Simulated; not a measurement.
# CrRuN3: the cost of one run

Computed with an electronic-structure code (DFT PBE, scalar-relativistic, plane waves, PAW, unless a step's input says otherwise).

## (1) Starting point

It takes space group Pm-3m (No. 221, cubic). The conventional cell has a = 3.563 Å, b = 3.563 Å, c = 3.563 Å, α = 90.00°, β = 90.00°, γ = 90.00°. Cr (site symmetry m-3m) is surrounded by 12 N at 2.52 Å. Ru (site symmetry m-3m) has 6 N at 1.78 Å as nearest neighbours. Around N (site symmetry 4/mmm) lie 2 Ru at 1.78 Å and 4 Cr at 2.52 Å.

Coordinates:

```cif
data_structure
_symmetry_space_group_name_H-M 'Pm-3m'
_symmetry_Int_Tables_number 221
_cell_length_a 3.5634
_cell_length_b 3.5634
_cell_length_c 3.5634
_cell_angle_alpha 90.000
_cell_angle_beta 90.000
_cell_angle_gamma 90.000
_cell_volume 45.25
loop_
_atom_site_label
_atom_site_type_symbol
_atom_site_symmetry_multiplicity
_atom_site_Wyckoff_symbol
_atom_site_fract_x
_atom_site_fract_y
_atom_site_fract_z
_atom_site_occupancy
Cr1 Cr 1 b 0.50000 0.50000 0.50000 1
Ru1 Ru 1 a 0.00000 0.00000 0.00000 1
N1 N 3 d 0.50000 0.00000 0.00000 1
```

A structure generator made this guess: species swapped into a database cell of BaSnO3 (Pm-3m, No. 221), with Cr on the Ba sites, Ru on the Sn sites and N on the O sites. The dimensions are guesses.

## (2) Probe: one point on a coarse mesh

Input file input.yaml:

```yaml
crystal:
  lattice:
    - [3.56341454, 0.0, 0.0]
    - [0.0, 3.56341454, 0.0]
    - [0.0, 0.0, 3.56341454]
  atoms:
    - { symbol: Cr, position: [0.5, 0.5, 0.5], spin: -3.0 }
    - { symbol: Ru, position: [0.0, 0.0, 0.0], spin: 1.0 }
    - { symbol: "N", position: [0.5, 0.0, 0.0] }
    - { symbol: "N", position: [0.0, 0.5, 0.0] }
    - { symbol: "N", position: [0.0, 0.0, 0.5] }
basis:
  ecutwfc: 420
kpoints:
  mp_grid: { grid: [6, 6, 6] }
hamiltonian:
  xc: pbe
scf:
  occupations: { method: gaussian, width: 0.1 }
  lower_state_search: "off"
output:
  forces: true
  stress: true
  eigenvalues: true
  populations: true
magnetization:
  spin_polarized: true
```

Run with:

```
dft run input.yaml --threads 1 --pin off --max-ram 2560MiB --backend cpu --events-out ev --progress --plain --runs-dir out
```

What time and memory should one allow on 1 thread of AMD EPYC 7R43 (Zen 3), shared host?

About 5.2 s, with a peak of 0.39 GiB.
